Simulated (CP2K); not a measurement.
# CH8SiSn (SMILES C[SiH2][SnH3]), step by step

We compute energy and gradient (PM6), then energy and forces, then energy and forces, then energy and gradient, then energy and forces, then energy and gradient of CH8SiSn. 

Program for the calculation: CP2K 2026.2.

4 further runs of the same task are left out: 4 set aside as unsound or not needed.

## 1. The molecule

CH8SiSn has 11 atoms, charge 0, and is taken as a singlet. As SMILES, `C[SiH2][SnH3]`. 

Bond lengths: C1–Si2 1.876 Å, Si2–Sn3 2.563 Å, C1–H4 1.092 Å, C1–H5 1.092 Å, C1–H6 1.092 Å, Si2–H7 1.490 Å, Si2–H8 1.490 Å, Sn3–H9 1.711 Å, Sn3–H10 1.711 Å, Sn3–H11 1.708 Å. Some angles: C1–Si2–Sn3 111.5°, C1–Si2–H7 110.3°, C1–Si2–H8 110.3°, Sn3–Si2–H7 108.6°, Sn3–Si2–H8 108.6°, Si2–C1–H4 110.6°, Si2–C1–H5 110.8°, Si2–C1–H6 110.8°, Si2–Sn3–H9 111.0°, Si2–Sn3–H10 111.0°.

## 2. Energy and forces at PM6 (run 1)

mol.inp

```
&GLOBAL
   PROJECT mol
   RUN_TYPE ENERGY_FORCE
   PRINT_LEVEL MEDIUM
&END GLOBAL
&FORCE_EVAL
   METHOD Quickstep
   &DFT
      CHARGE 0
      MULTIPLICITY 1
      &QS
         METHOD PM6
         EPS_DEFAULT 1.0E-10
         &SE
            &COULOMB
               CUTOFF [angstrom] 50
               RC_RANGE [angstrom] 0
            &END COULOMB
            &EXCHANGE
               CUTOFF [angstrom] 50
               RC_RANGE [angstrom] 0
            &END EXCHANGE
         &END SE
      &END QS
      &POISSON
         PERIODIC NONE
         POISSON_SOLVER ANALYTIC
      &END POISSON
      &SCF
         SCF_GUESS ATOMIC
         EPS_SCF 1.0E-07
         MAX_SCF 150
         ADDED_MOS 2
         &DIAGONALIZATION
            ALGORITHM STANDARD
         &END DIAGONALIZATION
         &MIXING
            METHOD DIRECT_P_MIXING
            ALPHA 0.4
         &END MIXING
      &END SCF
      ! extra output
      &PRINT
         &MOMENTS
            PERIODIC F
            REFERENCE COM
            MAX_MOMENT 1
         &END MOMENTS
         &MO ON
            ENERGIES T
            OCCUPATION_NUMBERS T
            NDIGITS 6
            &EACH
               QS_SCF 0
            &END EACH
            ADD_LAST NUMERIC
         &END MO
         &HIRSHFELD OFF
         &END HIRSHFELD
      &END PRINT
   &END DFT
   ! atoms, cell and kinds
   &SUBSYS
      ! box in angstrom
      &CELL
         ABC [angstrom] 16.4 16.8 16.7
         PERIODIC NONE
      &END CELL
      &COORD
         UNIT bohr
         C     -1.8741907     2.7145821    -0.9164113
         Si    -0.8352193    -0.6357133    -1.4336294
         Sn     2.3688114    -2.0369452     1.9179889
         H     -3.2366832     3.2818779    -2.3597842
         H     -0.2648999     4.0035643    -1.0059844
         H     -2.7659921     2.9285086     0.9323909
         H      0.3466155    -0.9108574    -3.9737992
         H     -3.0497893    -2.3708598    -1.3381982
         H      1.1093089    -1.8254849     4.8876935
         H      5.0051683    -0.1668723     1.8563838
         H      3.3206664    -5.0894198     1.4712576
      &END COORD
      &TOPOLOGY
         &CENTER_COORDINATES
         &END CENTER_COORDINATES
      &END TOPOLOGY
   &END SUBSYS
   &PRINT
      &FORCES ON
      &END FORCES
   &END PRINT
&END FORCE_EVAL
```

Launch:

```
OMP_NUM_THREADS=1 cp2k.psmp -i mol.inp -o mol.out
```

What it wrote:

```text
CP2K| version string:                                       CP2K version 2026.2
[...]
 GLOBAL| Method name                                                        CP2K
[...]
 GLOBAL| Run type                                                   ENERGY_FORCE
[...]
                             - Atoms:                                         11
[...]
                             - Spherical basis functions:                     25
[...]
 Number of electrons:                                                         20
[...]
     1 P_Mix/Diag. 0.40E+00    0.0     0.78745611        -8.8155254756 -8.82E+00
[...]
    18 DIIS/Diag.  0.63E-07    0.0     0.00000006       -13.9466663943 -1.07E-13
  *** SCF run converged in    18 steps ***
  Core-core repulsion energy [eV]:                            848.54827213069393
  Core Hamiltonian energy [eV]:                              -566.14703474896044
  Two-electron integral energy [eV]:                        -1323.81866031488516
  Electronic energy [eV]:                                   -1228.05636490640291
  Total energy [eV]:                                         -379.50809277570903
  Atomic reference energy [eV]:                               378.26139019105187
  Heat of formation [kcal/mol]:                               -28.74964686346715
[...]
 ENERGY| Total FORCE_EVAL ( QS ) energy [hartree]            -13.946666394339605
 FORCES| Atomic forces [hartree/bohr]
 FORCES|   Atom     x               y               z               |f|
 FORCES|      1  4.64546565E-03 -1.37251844E-02 -1.62925745E-03   1.45813414E-02
 FORCES|      2  6.54739662E-02 -2.82587084E-02  6.86622937E-02   9.89944717E-02
 FORCES|      3 -6.45162956E-02  3.01539009E-02 -6.64696297E-02   9.74157164E-02
 FORCES|      4 -2.99367903E-03  3.26101750E-03 -2.05510371E-03   4.88055330E-03
 FORCES|      5  1.77323123E-03  4.60518939E-03  9.48891042E-05   4.93569876E-03
 FORCES|      6 -2.35209379E-03  2.83779002E-03  3.30086659E-03   4.94783969E-03
 FORCES|      7 -4.67972741E-04  5.66135917E-04  6.29192808E-04   9.67156633E-04
 FORCES|      8  3.15955413E-04  8.94659117E-04  1.47558266E-05   9.48925968E-04
 FORCES|      9  5.17762135E-04 -2.42622413E-04 -1.79896421E-03   1.88764813E-03
 FORCES|     10 -1.54330390E-03 -1.12905899E-03 -2.17935757E-04   1.92459272E-03
 FORCES|     11 -8.53035618E-04  1.03688136E-03 -5.31107230E-04   1.44390707E-03
 FORCES| Sum    -2.42861287E-17  3.05311332E-16 -1.28369537E-16
 FORCES| Total atomic force                                       3.32089692E-16
[...]
```

Wall time 0.4 s (1 thread of Arm Neoverse N1, shared host); peak memory 0.14 GiB.

## 3. Energy and forces at PM6 (run 2)

run.inp

```
&global
 project run
 run_type ENERGY_FORCE
 print_level MEDIUM
&end global
&force_eval
 method Quickstep
 &dft
  &qs
   method PM6
   eps_default 1.0E-10
   &se
    &coulomb
     cutoff [angstrom] 50
     rc_range [angstrom] 0
    &end coulomb
    &exchange
     cutoff [angstrom] 50
     rc_range [angstrom] 0
    &end exchange
   &end se
  &end qs
  &poisson
   periodic NONE
   poisson_solver ANALYTIC
  &end poisson
  &scf
   scf_guess ATOMIC
   eps_scf 1.0E-07
   max_scf 150
   added_mos 2
   &diagonalization
    algorithm STANDARD
   &end diagonalization
   &mixing
    method DIRECT_P_MIXING
    alpha 0.4
   &end mixing
  &end scf
  &print
   &moments
    periodic F
    reference COM
    max_moment 1
   &end moments
   &mo ON
    energies T
    occupation_numbers T
    ndigits 6
    &each
     qs_scf 0
    &end each
    add_last NUMERIC
   &end mo
   &hirshfeld OFF
   &end hirshfeld
  &end print
 &end dft
 # atoms, cell and kinds
 &subsys
  # vacuum box
  &cell
   abc 16.4 16.8 16.7
   periodic NONE
  &end cell
  &coord
   UNIT bohr
   C     -1.6512597     2.6611048    -1.3785703
   Si    -0.6122883    -0.6891907    -1.8957884
   Sn     2.5917424    -2.0904226     1.4558299
   H     -3.0137522     3.2284006    -2.8219431
   H     -0.0419689     3.9500870    -1.4681433
   H     -2.7659921     2.9285086     0.9323909
   H      0.5695464    -0.9643348    -4.4359582
   H     -2.8268583    -2.4243372    -1.8003572
   H      1.3322399    -1.8789622     4.4255345
   H      5.2280993    -0.2203496     1.3942248
   H      3.5435974    -5.1428972     1.0090986
  &end coord
  &topology
   &center_coordinates
   &end center_coordinates
  &end topology
 &end subsys
 # extra output
 &print
  &forces ON
  &end forces
 &end print
&end force_eval
```

Launch:

```
OMP_NUM_THREADS=1 cp2k.psmp -i run.inp > run.out 2>&1
```

What it wrote:

```text
CP2K| version string:                                       CP2K version 2026.2
[...]
 GLOBAL| Method name                                                        CP2K
[...]
 GLOBAL| Run type                                                   ENERGY_FORCE
[...]
                             - Atoms:                                         11
[...]
                             - Spherical basis functions:                     25
[...]
 Number of electrons:                                                         20
[...]
     1 P_Mix/Diag. 0.40E+00    0.0     0.78756361        -8.9223758649 -8.92E+00
[...]
    22 DIIS/Diag.  0.52E-07    0.0     0.00000010       -13.9205728808 -5.68E-14
  *** SCF run converged in    22 steps ***
  Core-core repulsion energy [eV]:                            838.10512026099423
  Core Hamiltonian energy [eV]:                              -562.88889601892186
  Two-electron integral energy [eV]:                        -1308.02855281044435
  Electronic energy [eV]:                                   -1216.90317242414403
  Total energy [eV]:                                         -378.79805216314986
  Atomic reference energy [eV]:                               378.26139019105187
  Heat of formation [kcal/mol]:                               -12.37572005765314
[...]
 ENERGY| Total FORCE_EVAL ( QS ) energy [hartree]            -13.920572880819652
 FORCES| Atomic forces [hartree/bohr]
 FORCES|   Atom     x               y               z               |f|
 FORCES|      1 -2.87099865E-02 -7.26670836E-03  6.84437882E-02   7.45762732E-02
 FORCES|      2  6.12288483E-02 -2.09992739E-02  7.36230816E-02   9.80321351E-02
 FORCES|      3 -6.45260009E-02  2.99872410E-02 -6.66593841E-02   9.75003226E-02
 FORCES|      4 -3.15520760E-03  2.94351242E-03  4.15288530E-03   5.98882766E-03
 FORCES|      5 -2.50321515E-03  3.30755373E-03  4.45742485E-03   6.08889432E-03
 FORCES|      6  3.94482838E-02 -8.99666027E-03 -8.23021323E-02   9.17101301E-02
 FORCES|      7 -4.95843939E-04  7.67017466E-04  6.60446711E-04   1.12710552E-03
 FORCES|      8  4.43947753E-04  6.31725958E-04 -4.13450432E-05   7.73224874E-04
 FORCES|      9  5.63395009E-04 -2.60041676E-04 -1.75638883E-03   1.86277678E-03
 FORCES|     10 -1.51526481E-03 -1.14487836E-03 -1.59586185E-04   1.90584407E-03
 FORCES|     11 -7.78955861E-04  1.03051200E-03 -4.18790304E-04   1.35798105E-03
 FORCES| Sum     2.42861287E-16  4.16333634E-17 -1.63064007E-16
 FORCES| Total atomic force                                       2.95473877E-16
[...]
```

Run time: 0.42 s. Hardware: 1 thread of Arm Neoverse N1, shared host; peak memory 0.14 GiB.

## 4. Energy and gradient at PM6 (run 3)

run.inp

```
&GLOBAL
   PROJECT_NAME run
   RUN_TYPE ENERGY_FORCE
   PRINT_LEVEL MEDIUM
&END GLOBAL

&FORCE_EVAL
   METHOD QS
   &DFT
      CHARGE 0
      MULTIPLICITY 1
      &QS
         METHOD PM6
         EPS_DEFAULT 1.0E-10
         &SE
            &COULOMB
               CUTOFF [angstrom] 50
               RC_RANGE [angstrom] 0
            &END COULOMB
            &EXCHANGE
               CUTOFF [angstrom] 50
               RC_RANGE [angstrom] 0
            &END EXCHANGE
         &END SE
      &END QS
      &POISSON
         PERIODIC NONE
         POISSON_SOLVER ANALYTIC
      &END POISSON
      &SCF
         SCF_GUESS ATOMIC
         EPS_SCF 1.0E-07
         MAX_SCF 150
         ADDED_MOS 2
         &DIAGONALIZATION
            ALGORITHM STANDARD
         &END DIAGONALIZATION
         &MIXING
            METHOD DIRECT_P_MIXING
            ALPHA 0.4
         &END MIXING
      &END SCF
      &PRINT
         &MOMENTS
            PERIODIC F
            REFERENCE COM
            MAX_MOMENT 1
         &END MOMENTS
         &MO ON
            ENERGIES T
            OCCUPATION_NUMBERS T
            NDIGITS 6
            &EACH
               QS_SCF 0
            &END EACH
            ADD_LAST NUMERIC
         &END MO
         &HIRSHFELD OFF
         &END HIRSHFELD
      &END PRINT
   &END DFT
   ! atoms, cell and kinds
   &SUBSYS
      &CELL
         ABC [angstrom] 16.4 16.8 16.7
         PERIODIC NONE
      &END CELL
      &COORD
         UNIT bohr
         C     -1.4283306     2.6076293    -1.8407274
         Si    -0.3893592    -0.7426661    -2.3579455
         Sn     2.8146715    -2.1438981     0.9936728
         H     -2.7908231     3.1749251    -3.2841002
         H      0.1809602     3.8966115    -1.9303004
         H     -2.7659921     2.9285086     0.9323909
         H      0.7924755    -1.0178103    -4.8981153
         H     -2.6039292    -2.4778127    -2.2625143
         H      1.5551690    -1.9324377     3.9633774
         H      5.4510284    -0.2738251     0.9320677
         H      3.7665265    -5.1963727     0.5469415
      &END COORD
      &TOPOLOGY
         &CENTER_COORDINATES
         &END CENTER_COORDINATES
      &END TOPOLOGY
   &END SUBSYS
   ! extra output
   &PRINT
      &FORCES ON
      &END FORCES
   &END PRINT
&END FORCE_EVAL
```

Launch:

```
OMP_NUM_THREADS=1 cp2k.psmp run.inp > run.out
```

What it wrote:

```text
CP2K| version string:                                       CP2K version 2026.2
[...]
 GLOBAL| Method name                                                        CP2K
[...]
 GLOBAL| Run type                                                   ENERGY_FORCE
[...]
                             - Atoms:                                         11
[...]
                             - Spherical basis functions:                     25
[...]
 Number of electrons:                                                         20
[...]
     1 P_Mix/Diag. 0.40E+00    0.0     0.78756914        -8.9766233349 -8.98E+00
[...]
    21 DIIS/Diag.  0.65E-07    0.0     0.00000007       -13.8640090485 -7.46E-14
  *** SCF run converged in    21 steps ***
  Core-core repulsion energy [eV]:                            829.94982500795447
  Core Hamiltonian energy [eV]:                              -560.08129850928003
  Two-electron integral energy [eV]:                        -1294.25479701662039
  Electronic energy [eV]:                                   -1207.20869701759011
  Total energy [eV]:                                         -377.25887200963570
  Atomic reference energy [eV]:                               378.26139019105187
  Heat of formation [kcal/mol]:                                23.11862030658039
[...]
 ENERGY| Total FORCE_EVAL ( QS ) energy [hartree]            -13.864009048504904
 FORCES| Atomic forces [hartree/bohr]
 FORCES|   Atom     x               y               z               |f|
 FORCES|      1 -3.40328023E-02 -7.66599855E-03  8.04580957E-02   8.76955206E-02
 FORCES|      2  5.80494700E-02 -1.62959144E-02  7.76551127E-02   9.83138562E-02
 FORCES|      3 -6.45468473E-02  2.98673427E-02 -6.68653318E-02   9.76182680E-02
 FORCES|      4 -4.00320845E-03  3.00270226E-03  8.54415774E-03   9.90174380E-03
 FORCES|      5 -5.21079426E-03  2.93217076E-03  8.01792396E-03   1.00018552E-02
 FORCES|      6  5.12913794E-02 -1.28266907E-02 -1.06248966E-01   1.18676755E-01
 FORCES|      7 -5.36329964E-04  9.94343394E-04  7.01230281E-04   1.32969640E-03
 FORCES|      8  5.69996957E-04  4.14859075E-04 -1.31395960E-04   7.17125848E-04
 FORCES|      9  6.10090340E-04 -2.77013032E-04 -1.72070803E-03   1.84655966E-03
 FORCES|     10 -1.48356781E-03 -1.16535879E-03 -9.63682442E-05   1.88900011E-03
 FORCES|     11 -7.07386628E-04  1.01955721E-03 -3.13750751E-04   1.27997355E-03
 FORCES| Sum    -3.26128013E-16  3.33066907E-16  2.77555756E-17
 FORCES| Total atomic force                                       4.66972609E-16
[...]
```

Wall time 0.42 s (1 thread of Arm Neoverse N1, shared host); peak memory 0.14 GiB.

## 5. Energy and gradient at PM6 (run 4)

mol.inp

```
&global
  project mol
  run_type ENERGY_FORCE
  print_level MEDIUM
&end global
&force_eval
  method QS
  &dft
    &qs
      method PM6
      eps_default 1.0E-10
      &se
        &coulomb
          cutoff [angstrom] 50
          rc_range [angstrom] 0
        &end coulomb
        &exchange
          cutoff [angstrom] 50
          rc_range [angstrom] 0
        &end exchange
      &end se
    &end qs
    &poisson
      periodic NONE
      poisson_solver ANALYTIC
    &end poisson
    &scf
      scf_guess ATOMIC
      eps_scf 1.0E-07
      max_scf 150
      added_mos 2
      &diagonalization
        algorithm STANDARD
      &end diagonalization
      &mixing
        method DIRECT_P_MIXING
        alpha 0.4
      &end mixing
    &end scf
    &print
      &moments
        periodic F
        reference COM
        max_moment 1
      &end moments
      &mo ON
        energies T
        occupation_numbers T
        ndigits 6
        &each
          qs_scf 0
        &end each
        add_last NUMERIC
      &end mo
      &hirshfeld OFF
      &end hirshfeld
    &end print
  &end dft
  &subsys
    &cell
      abc 16.5 16.8 16.7
      periodic NONE
    &end cell
    &coord
      UNIT bohr
      C     -1.2053996     2.5541519    -2.3028864
      Si    -0.1664282    -0.7961435    -2.8201044
      Sn     3.0376025    -2.1973754     0.5315138
      H     -2.5678921     3.1214477    -3.7462592
      H      0.4038912     3.8431341    -2.3924594
      H     -2.7659921     2.9285086     0.9323909
      H      1.0154065    -1.0712876    -5.3602743
      H     -2.3809982    -2.5312900    -2.7246733
      H      1.7781000    -1.9859151     3.5012184
      H      5.6739594    -0.3273025     0.4699087
      H      3.9894575    -5.2498500     0.0847826
    &end coord
    &topology
      &center_coordinates
      &end center_coordinates
    &end topology
  &end subsys
  &print
    &forces ON
    &end forces
  &end print
&end force_eval
```

Launch:

```
OMP_NUM_THREADS=1 cp2k.psmp -i mol.inp -o mol.out
```

What it wrote:

```text
CP2K| version string:                                       CP2K version 2026.2
[...]
 GLOBAL| Method name                                                        CP2K
[...]
 GLOBAL| Run type                                                   ENERGY_FORCE
[...]
                             - Atoms:                                         11
[...]
                             - Spherical basis functions:                     25
[...]
 Number of electrons:                                                         20
[...]
     1 P_Mix/Diag. 0.40E+00    0.0     0.78750957        -9.0012087571 -9.00E+00
[...]
    19 DIIS/Diag.  0.27E-07    0.0     0.00000008       -13.8044727536 -2.03E-13
  *** SCF run converged in    19 steps ***
  Core-core repulsion energy [eV]:                            823.39949309282315
  Core Hamiltonian energy [eV]:                              -557.89788606878949
  Two-electron integral energy [eV]:                        -1282.28082811717445
  Electronic energy [eV]:                                   -1199.03830012737694
  Total energy [eV]:                                         -375.63880703455351
  Atomic reference energy [eV]:                               378.26139019105187
  Heat of formation [kcal/mol]:                                60.47820911524019
[...]
 ENERGY| Total FORCE_EVAL ( QS ) energy [hartree]            -13.804472753562205
 FORCES| Atomic forces [hartree/bohr]
 FORCES|   Atom     x               y               z               |f|
 FORCES|      1 -2.47657544E-02 -1.15704405E-02  6.22119814E-02   6.79525446E-02
 FORCES|      2  5.58046717E-02 -1.33836702E-02  8.06604517E-02   9.89918809E-02
 FORCES|      3 -6.45733848E-02  2.97878263E-02 -6.70696323E-02   9.77515841E-02
 FORCES|      4 -5.04559203E-03  3.23195486E-03  1.17537622E-02   1.31929700E-02
 FORCES|      5 -7.01517327E-03  2.98919214E-03  1.08862807E-02   1.32913142E-02
 FORCES|      6  4.69285298E-02 -1.20669099E-02 -9.69892180E-02   1.08419581E-01
 FORCES|      7 -5.78899703E-04  1.23802075E-03  7.32915756E-04   1.55080165E-03
 FORCES|      8  6.85444133E-04  2.48322607E-04 -2.38247852E-04   7.66980975E-04
 FORCES|      9  6.54320834E-04 -2.92319513E-04 -1.69357837E-03   1.83896551E-03
 FORCES|     10 -1.45179816E-03 -1.18797215E-03 -3.40595263E-05   1.87620782E-03
 FORCES|     11 -6.42364120E-04  1.00599558E-03 -2.20655831E-04   1.21381537E-03
 FORCES| Sum     2.04697370E-16 -1.24900090E-16 -1.59594560E-16
 FORCES| Total atomic force                                       2.88047686E-16
[...]
```

Wall time 0.42 s (1 thread of Arm Neoverse N1, shared host); peak memory 0.14 GiB.

(Continued in part 2 of 2.)
